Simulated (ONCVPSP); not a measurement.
# An ONCV potential for zinc, from input to tests

Task: generate the file, and judge it by its errors in other configurations, its logarithmic derivatives, its ghosts and its cutoff.

Program: ONCVPSP 4.0.1. Reference atom: PBE, scalar-relativistic, spherical and spin-unpolarised. All values are calculated.

## Step 1: The design

The settings as typed:

```
element                 : zinc (Zn, Z = 30)
type                    : optimised norm-conserving Vanderbilt (ONCV)
frozen core             : [Ne]
valence charge          : 20
reference configuration : 3s2 3p6 3d10 4s2
partial waves           : 3s+4s: rc 1.30 bohr, ncon 3, nbas 6, qcut 10.7 1/bohr, 3 projectors, debl 1.1 Ha; 3p: rc 0.70 bohr, ncon 4, nbas 9, qcut 10.8 1/bohr, 2 projectors, debl 2.8 Ha; 3d: rc 0.95 bohr, ncon 4, nbas 9, qcut 17.9 1/bohr, 2 projectors, debl 2.7 Ha; f scattering state at 0.1 Ha: rc 1.05 bohr, ncon 3, nbas 6, qcut 10.4 1/bohr, 3 projectors, debl 0.7 Ha
local potential         : polynomial inside 0.55 bohr (lpopt 4, dvloc0 0 Ha)
core correction         : not asked for
```

The outer shells as boxes (Hund's rule for the drawing; the calculation is spin-unpolarised):

```
[Ne] core
3s [↑↓]
3p [↑↓][↑↓][↑↓]
3d [↑↓][↑↓][↑↓][↑↓][↑↓]
4s [↑↓]
```

An earlier all-electron run gives the scale for the radii.

All-electron outer shells of the reference configuration (PBE, scalar-relativistic, ld1.x):

| shell | level (eV) | outermost node (bohr) | outermost maximum (bohr) |
| --- | --- | --- | --- |
| 2p | -1004.03 | – | 0.15 |
| 3s | -129.23 | 0.28 | 0.59 |
| 3p | -83.40 | 0.25 | 0.59 |
| 3d | -10.14 | – | 0.57 |
| 4s | -5.98 | 0.85 | 2.09 |
| 4p | -1.12 | 0.92 | 3.08 |

## Step 2: Generating the potential

Zn.dat reads:

```
# ATOM AND REFERENCE CONFIGURATION
# atsym  z   nc   nv     iexc    psfile
  Zn 30.00    3    4        4      upf
#
#   n    l    f
    1    0    2.00
    2    0    2.00
    2    1    6.00
    3    0    2.00
    3    1    6.00
    3    2   10.00
    4    0    2.00
#
# PSEUDOPOTENTIAL AND OPTIMIZATION
# lmax
    3
#
#   l,   rc,      ep,       ncon, nbas, qcut
    0    1.30    0.00    3    6   10.70
    1    0.70    0.00    4    9   10.80
    2    0.95    0.00    4    9   17.90
    3    1.05    0.10    3    6   10.40
#
# LOCAL POTENTIAL
# lloc, lpopt,  rc(5),   dvloc0
    4    4    0.55    0.00
#
# VANDERBILT-KLEINMAN-BYLANDER PROJECTORs
# l, nproj, debl
    0    3    1.10
    1    2    2.80
    2    2    2.70
    3    3    0.70
#
# MODEL CORE CHARGE
# icmod, fcfact, rcfact
    0    0.00    0.00
#
# LOG DERIVATIVE ANALYSIS
# epsh1, epsh2, depsh
   -6.00    5.00    0.04
#
# OUTPUT GRID
# rlmax, drl
    6.00    0.01
#
# TEST CONFIGURATIONS
# ncnf
    4
# nvcnf
#   n    l    f
    4
    3    0    2.00
    3    1    6.00
    3    2   10.00
    4    0    1.00
#
    4
    3    0    2.00
    3    1    6.00
    3    2   10.00
    4    0    0.00
#
    4
    3    0    2.00
    3    1    6.00
    3    2    9.00
    4    0    0.00
#
    4
    3    0    2.00
    3    1    6.00
    3    2    8.00
    4    0    0.00
#
```

Command:

```
$ oncvpsp.x < Zn.dat > Zn.out
```

Output in Zn.out (without the consistency checks and plot data):

```text
ONCVPSP  (Optimized Norm-Conservinng Vanderbilt PSeudopotential)
scalar-relativistic version 4.0.1

#   n    l    f        energy (Ha)
    1    0    2.00    -3.5006446E+02
    2    0    2.00    -4.2567923E+01
    2    1    6.00    -3.6897366E+01
    3    0    2.00    -4.7492011E+00
    3    1    6.00    -3.0649849E+00
    3    2   10.00    -3.7265387E-01
    4    0    2.00    -2.1971926E-01

Reference configufation results
  iterations    29
  all-electron total energy (Ha)   -1.79601874D+03

Begin loop to  construct optimized pseudo wave functions
and semi-local pseudopoentials for all angular momenta

   Wellstate for l =  0  n =  5
     eigenvalue =   0.8803
     asymptotic potential =   1.3803
     half-point radius =  3.7963

Calculating optimized projector #   1

 for l=   0

    Fraction of norm inside rc  0.977826
    Optimizing pswf for qcut=  10.70 a_B^-1,  ecut=  57.25 Ha
    Residual kinetic energy error=  1.27D-07 Ha

    Energy error per electron        Cutoff
         Ha          eV             Ha
         0.01000     0.27211       13.81
         0.00100     0.02721       31.00
         0.00010     0.00272       40.77
         0.00001     0.00027       47.21

Calculating optimized projector #   2

 for l=   0

    Fraction of norm inside rc  0.059643
    Optimizing pswf for qcut=  10.70 a_B^-1,  ecut=  57.25 Ha
    Residual kinetic energy error=  7.79D-08 Ha

    Energy error per electron        Cutoff
         Ha          eV             Ha
         0.01000     0.27211       10.12
         0.00100     0.02721       22.81
         0.00010     0.00272       37.15
         0.00001     0.00027       45.16

Calculating optimized projector #   3

 for l=   0

    Fraction of norm inside rc  0.066734
    Optimizing pswf for qcut=  10.70 a_B^-1,  ecut=  57.25 Ha
    Residual kinetic energy error=  1.35D-07 Ha

    Energy error per electron        Cutoff
         Ha          eV             Ha
         0.01000     0.27211       10.75
         0.00100     0.02721       26.69
         0.00010     0.00272       39.03
         0.00001     0.00027       46.74

WARNING wellstate: negative energy specified for n= 4 l=  1
WARNING scattering state with energy  0.25000000
WARNING will be used for the first projector

   Wellstate for l =  1  n =  4
     eigenvalue =   0.2500
     asymptotic potential =   0.7500
     half-point radius =  3.2203

Calculating optimized projector #   1

 for l=   1

    Fraction of norm inside rc  0.538904
    Optimizing pswf for qcut=  10.80 a_B^-1,  ecut=  58.34 Ha
    Residual kinetic energy error=  1.59D-03 Ha

    Energy error per electron        Cutoff
         Ha          eV             Ha
         0.01000     0.27211       37.36
         0.00100     0.02721      109.31
         0.00010     0.00272      508.00
         0.00001     0.00027      587.94

Calculating optimized projector #   2

 for l=   1

    Fraction of norm inside rc  0.031266
    Optimizing pswf for qcut=  10.80 a_B^-1,  ecut=  58.34 Ha
    Residual kinetic energy error=  1.28D-04 Ha

    Energy error per electron        Cutoff
         Ha          eV             Ha
         0.01000     0.27211       27.82
         0.00100     0.02721       38.37
         0.00010     0.00272       69.25
         0.00001     0.00027      476.46

   Wellstate for l =  2  n =  5
     eigenvalue =   2.3273
     asymptotic potential =   2.8273
     half-point radius =  3.2262

Calculating optimized projector #   1

 for l=   2

    Fraction of norm inside rc  0.639792
    Optimizing pswf for qcut=  17.90 a_B^-1,  ecut= 160.26 Ha
    Residual kinetic energy error=  1.11D-06 Ha

    Energy error per electron        Cutoff
         Ha          eV             Ha
         0.01000     0.27211       97.22
         0.00100     0.02721      116.20
         0.00010     0.00272      131.55
         0.00001     0.00027      144.08

Calculating optimized projector #   2

 for l=   2

    Fraction of norm inside rc  0.051119
    Optimizing pswf for qcut=  17.90 a_B^-1,  ecut= 160.26 Ha
    Residual kinetic energy error=  2.00D-07 Ha

    Energy error per electron        Cutoff
         Ha          eV             Ha
         0.01000     0.27211       84.42
         0.00100     0.02721      107.76
         0.00010     0.00272      126.74
         0.00001     0.00027      141.10

   Wellstate for l =  3  n =  4
     eigenvalue =   0.1000
     asymptotic potential =   0.6000
     half-point radius = 28.0309

   Wellstate for l =  3  n =  5
     eigenvalue =   0.8000
     asymptotic potential =   1.3000
     half-point radius =  7.8758

   Wellstate for l =  3  n =  6
     eigenvalue =   1.5000
     asymptotic potential =   2.0000
     half-point radius =  6.8131

Calculating optimized projector #   1

 for l=   3

    Fraction of norm inside rc  0.000000
    Optimizing pswf for qcut=  10.41 a_B^-1,  ecut=  54.19 Ha
    Residual kinetic energy error=  1.13D-10 Ha

    Energy error per electron        Cutoff
         Ha          eV             Ha
         0.01000     0.27211        0.14
         0.00100     0.02721        0.30
         0.00010     0.00272        0.56
         0.00001     0.00027        1.35

Calculating optimized projector #   2

 for l=   3

    Fraction of norm inside rc  0.000389
    Optimizing pswf for qcut=  10.41 a_B^-1,  ecut=  54.19 Ha
    Residual kinetic energy error=  2.51D-07 Ha

    Energy error per electron        Cutoff
         Ha          eV             Ha
         0.01000     0.27211        2.15
         0.00100     0.02721        6.22
         0.00010     0.00272       18.35
         0.00001     0.00027       34.42

Calculating optimized projector #   3

 for l=   3

    Fraction of norm inside rc  0.002285
    Optimizing pswf for qcut=  10.41 a_B^-1,  ecut=  54.19 Ha
    Residual kinetic energy error=  2.10D-06 Ha

    Energy error per electron        Cutoff
         Ha          eV             Ha
         0.01000     0.27211        5.29
         0.00100     0.02721       16.24
         0.00010     0.00272       32.70
         0.00001     0.00027       46.61

Construct Vanderbilt / Kleinmman-Bylander projectors

B matrix Hermiticity error, ll=   0
   1   2    5.4959E-04
   1   3   -6.9228E-04
   2   3    3.8903E-05

  Orthonormal projector coefficients  2.5509E+01  6.1687E+00  5.0662E-01

B matrix Hermiticity error, ll=   1
   1   2    4.6149E-04

  Orthonormal projector coefficients  1.7467E+01  6.2832E+00

B matrix Hermiticity error, ll=   2
   1   2   -3.2902E-04

  Orthonormal projector coefficients -1.2131E+01 -3.1652E+00

B matrix Hermiticity error, ll=   3
   1   2    1.2984E-09
   1   3   -6.8583E-09
   2   3    1.5652E-07

  Orthonormal projector coefficients -1.2410E+02 -1.2684E+01 -6.8509E+00

Pseudoatom total energy -226.408593

Diagnostic tests using Vanderbilt-Kleinman-Bylander pseudopotentials
  1 or more projectors used as specified by nproj input data

   l    rcore       rmatch      e in        delta e   norm test  slope test

   0   1.3075082   1.3472070  -4.7492011   0.0000074   1.0002685   1.0002360
   0   1.3075082   1.3472070  -0.2197193   0.0000059   1.0000440   1.0000245
   0   1.3075082   1.3472070   0.8802807   0.0000648   1.0002497   1.0002497

   1   0.7018664   0.7231765  -3.0649849  -0.0001048   1.0002483   1.0003629
   1   0.7018664   0.7231765   0.2500000   0.0000654   1.0005897   1.0005897

   2   0.9522510   0.9811634  -0.3726539  -0.0000114   1.0001594   1.0001629
   2   0.9522510   0.9811634   2.3273461  -0.0000186   1.0004476   1.0004476

   3   1.0541857   1.0861931   0.1000000  -0.0000773   1.0000948   1.0000948
   3   1.0541857   1.0861931   0.8000000  -0.0000670   1.0001004   1.0001004
   3   1.0541857   1.0861931   1.5000000  -0.0000382   1.0001089   1.0001089

 Testing for bound ghosts
   n   l    E NL Schr. Eq   E Basis Diag.   E Cutoff

   1   0       -4.749194       -4.749150    111.62
   2   0       -0.219713       -0.112226    111.62

   2   1       -3.065090       -3.053421    800.40

   3   2       -0.372665       -0.354079    488.49

       3                       -7.583037    261.98  WARNING - GHOST(-)

 Testing for highly-localized positive-energy ghosts
       l    <radius>/rc     E Basis Diag.   E Cutoff

       0        0.923146       24.008024    111.62  WARNING - GHOST(+)

Test configuration 0

   n   l     f        eae           eps        diff
   1   0  2.0000 -350.06445616
   2   0  2.0000  -42.56792348
   2   1  6.0000  -36.89736575
   3   0  2.0000   -4.74920109   -4.74919370    7.39D-06
   3   1  6.0000   -3.06498485   -3.06508966   -1.05D-04
   3   2 10.0000   -0.37265387   -0.37266530   -1.14D-05
   4   0  2.0000   -0.21971926   -0.21971340    5.86D-06

    Total energies and differences
      AE_ref= -1.79601874D+03  AE_tst= -1.79601874D+03  dif=  0.00D+00
      PS_ref= -2.26408593D+02  PS_tst= -2.26408593D+02  dif= -2.27D-13
      PSP excitation error=  2.27D-13

Test configuration 1

   n   l     f        eae           eps        diff
   1   0  2.0000 -350.42135238
   2   0  2.0000  -42.91734076
   2   1  6.0000  -37.24740084
   3   0  2.0000   -5.10449800   -5.10388641    6.12D-04
   3   1  6.0000   -3.42081080   -3.42071864    9.22D-05
   3   2 10.0000   -0.72618666   -0.72630187   -1.15D-04
   4   0  1.0000   -0.51441851   -0.51435118    6.73D-05

    Total energies and differences
      AE_ref= -1.79601874D+03  AE_tst= -1.79565534D+03  dif=  3.63D-01
      PS_ref= -2.26408593D+02  PS_tst= -2.26045180D+02  dif=  3.63D-01
      PSP excitation error= -1.15D-05

Test configuration 2

   n   l     f        eae           eps        diff
   1   0  2.0000 -350.83756540
   2   0  2.0000  -43.32207430
   2   1  6.0000  -37.65307431
   3   0  2.0000   -5.51656336   -5.51512711    1.44D-03
   3   1  6.0000   -3.83325218   -3.83287773    3.74D-04
   3   2 10.0000   -1.13393886   -1.13421247   -2.74D-04

    Total energies and differences
      AE_ref= -1.79601874D+03  AE_tst= -1.79497759D+03  dif=  1.04D+00
      PS_ref= -2.26408593D+02  PS_tst= -2.25367493D+02  dif=  1.04D+00
      PSP excitation error=  5.33D-05

Test configuration 3

   n   l     f        eae           eps        diff
   1   0  2.0000 -351.62881192
   2   0  2.0000  -44.13272502
   2   1  6.0000  -38.46184034
   3   0  2.0000   -6.28704514   -6.28900210   -1.96D-03
   3   1  6.0000   -4.59603184   -4.59659706   -5.65D-04
   3   2  9.0000   -1.86385530   -1.86393839   -8.31D-05

    Total energies and differences
      AE_ref= -1.79601874D+03  AE_tst= -1.79348800D+03  dif=  2.53D+00
      PS_ref= -2.26408593D+02  PS_tst= -2.23877531D+02  dif=  2.53D+00
      PSP excitation error= -3.20D-04

Test configuration 4

   n   l     f        eae           eps        diff
   1   0  2.0000 -352.54641119
   2   0  2.0000  -45.07578734
   2   1  6.0000  -39.40284490
   3   0  2.0000   -7.15814426   -7.16573337   -7.59D-03
   3   1  6.0000   -5.45753947   -5.45878885   -1.25D-03
   3   2  8.0000   -2.69551654   -2.69413749    1.38D-03

    Total energies and differences
      AE_ref= -1.79601874D+03  AE_tst= -1.79121638D+03  dif=  4.80D+00
      PS_ref= -2.26408593D+02  PS_tst= -2.21606206D+02  dif=  4.80D+00
      PSP excitation error= -1.89D-05
```

It took 6.8 s on 1 thread, shared host.

The projector energies used in the p channel were -3.065, 0.250 Ha; the program set a typed value aside.

All-electron and pseudo partial waves u(r) = r·R(r), from the program's wave files:

```csv
r (bohr),3s AE,3s PS
0.065,0.0030,0.2175
0.130,-0.6684,0.4281
0.195,-0.6123,0.6252
0.260,-0.1427,0.8020
0.325,0.4006,0.9526
0.390,0.8476,1.0719
0.455,1.1473,1.1562
0.520,1.3066,1.2038
0.585,1.3542,1.2148
0.650,1.3242,1.1920
0.715,1.2450,1.1401
0.780,1.1384,1.0652
0.845,1.0200,0.9746
0.910,0.9000,0.8749
0.975,0.7847,0.7726
1.040,0.6779,0.6730
1.105,0.5813,0.5798
1.170,0.4954,0.4951
1.235,0.4202,0.4201
1.300,0.3549,0.3548
1.365,0.2988,0.2987
1.430,0.2507,0.2507
1.495,0.2100,0.2099
1.560,0.1755,0.1754
1.625,0.1463,0.1463
1.690,0.1218,0.1218
```

## Step 3: Transferability, from the output's test configurations

Energies count from the reference configuration 3s2 3p6 3d10 4s2; the error is all-electron less pseudo.

| valence configuration | charge | ΔE all-electron (eV) | error AE − PS (meV) |
| --- | --- | --- | --- |
| 3s2 3p6 3d10 4s1 | +1 | 9.889 | -0.3 |
| 3s2 3p6 3d10 4s0 | +2 | 28.331 | +1.5 |
| 3s2 3p6 3d9 4s0 | +3 | 68.865 | -8.7 |
| 3s2 3p6 3d8 4s0 | +4 | 130.679 | -0.5 |

## Step 4: Logarithmic derivatives

Taken from the files of the generation run. The phase is arctan(r·R′/R) of the radial function R, unwrapped, with energies in Ha. A pole is an energy at which the radial function vanishes at the test radius. The pseudo phase is shifted by a multiple of π to meet the all-electron one at the reference energy. Levels narrower than the energy grid can be missing from the poles. The last column is the largest difference on the grid between −0.5 and +0.5 Ha.

```tsv
channel	radius (bohr)	reference (Ha)	poles AE	poles PS	window around the reference with phases within 0.05 rad (Ha)	largest difference near zero (rad)
s	1.32	-0.22	-4.43	-4.43	the whole range	0.000
p	0.71	-3.06	none	none	the whole range	0.000
d	0.96	-0.37	1.93	1.93	the whole range	0.000
f	1.07	0.10	none	none	the whole range	0.000
```

Phases (rad) along the scan:

```csv
E (Ha),s AE,s PS,p AE,p PS
-5.96,1.044,1.044,-0.362,-0.362
-5.40,0.566,0.566,-0.530,-0.530
-4.84,-1.233,-1.233,-0.681,-0.680
-4.28,-1.628,-1.628,-0.810,-0.810
-3.72,-1.750,-1.750,-0.919,-0.919
-3.16,-1.826,-1.826,-1.011,-1.011
-2.60,-1.892,-1.892,-1.089,-1.089
-2.04,-1.962,-1.962,-1.154,-1.154
-1.48,-2.049,-2.049,-1.209,-1.209
-0.92,-2.168,-2.168,-1.257,-1.257
-0.36,-2.347,-2.347,-1.298,-1.298
0.20,-2.633,-2.632,-1.335,-1.335
0.76,-3.068,-3.068,-1.367,-1.367
1.32,-3.562,-3.562,-1.396,-1.396
1.88,-3.936,-3.936,-1.422,-1.422
2.44,-4.170,-4.170,-1.445,-1.445
3.00,-4.317,-4.317,-1.466,-1.466
3.56,-4.415,-4.415,-1.486,-1.486
4.12,-4.484,-4.484,-1.505,-1.505
4.68,-4.536,-4.536,-1.522,-1.522
```

## Step 5: Convergence and ghost test

From the same output: the cutoffs (Ha) at which the residual kinetic energy of the hardest occupied pseudo-wave falls to 1 and 0.1 mHa per electron are 116 Ha and 508 Ha.

The program's own ghost test: GHOST(-) flagged for f at -206.3 eV; GHOST(+) flagged for s at 653.3 eV.

Cutoff (Ha) at which the first wave of each channel reaches a given error (Ha per electron):

```csv
error,s,p,d,f
1.0e-02,13.8,37.4,97.2,0.1
3.2e-03,19.5,42.7,107.1,0.2
1.0e-03,31.0,109.3,116.2,0.3
3.2e-04,36.5,332.2,124.6,0.4
1.0e-04,40.8,508.0,131.5,0.6
3.2e-05,44.2,551.8,138.0,0.9
1.0e-05,47.2,587.9,144.1,1.3
```

## Step 6: Summary of results

| quantity | value |
| --- | --- |
| cutoffs for 1 and 0.1 mHa per electron, occupied waves | 116 Ha and 508 Ha |
| bound ghosts | f at -206.34 eV |
| GHOST(+) flags | s at 653 eV |
| largest test error (AE − PS) | -8.7 meV, for 3s2 3p6 3d9 4s0 |
| largest phase difference near zero energy, channels read | 0.000 rad |
| projector energies reset by the program | p: -3.065, 0.250 Ha |

What this shows: It has a bound ghost (f), a state that the atom doesn't have, and that rules the file out. By total energies transferability is good: the largest error is 8.7 meV on 68.9 eV, for 3s2 3p6 3d9 4s0. Atomic tests can pass in spite of a ghost, since they solve only for the levels asked. By its cutoff, 116 Ha for the looser tolerance, it is very hard. The tighter tolerance needs 508 Ha, and converged work needs a cutoff nearer that. Near zero energy the phases of the channels with partial waves agree within 0.001 rad. The program also flags highly localised states, GHOST(+) (s). All of this concerns the isolated atom, not yet a solid.
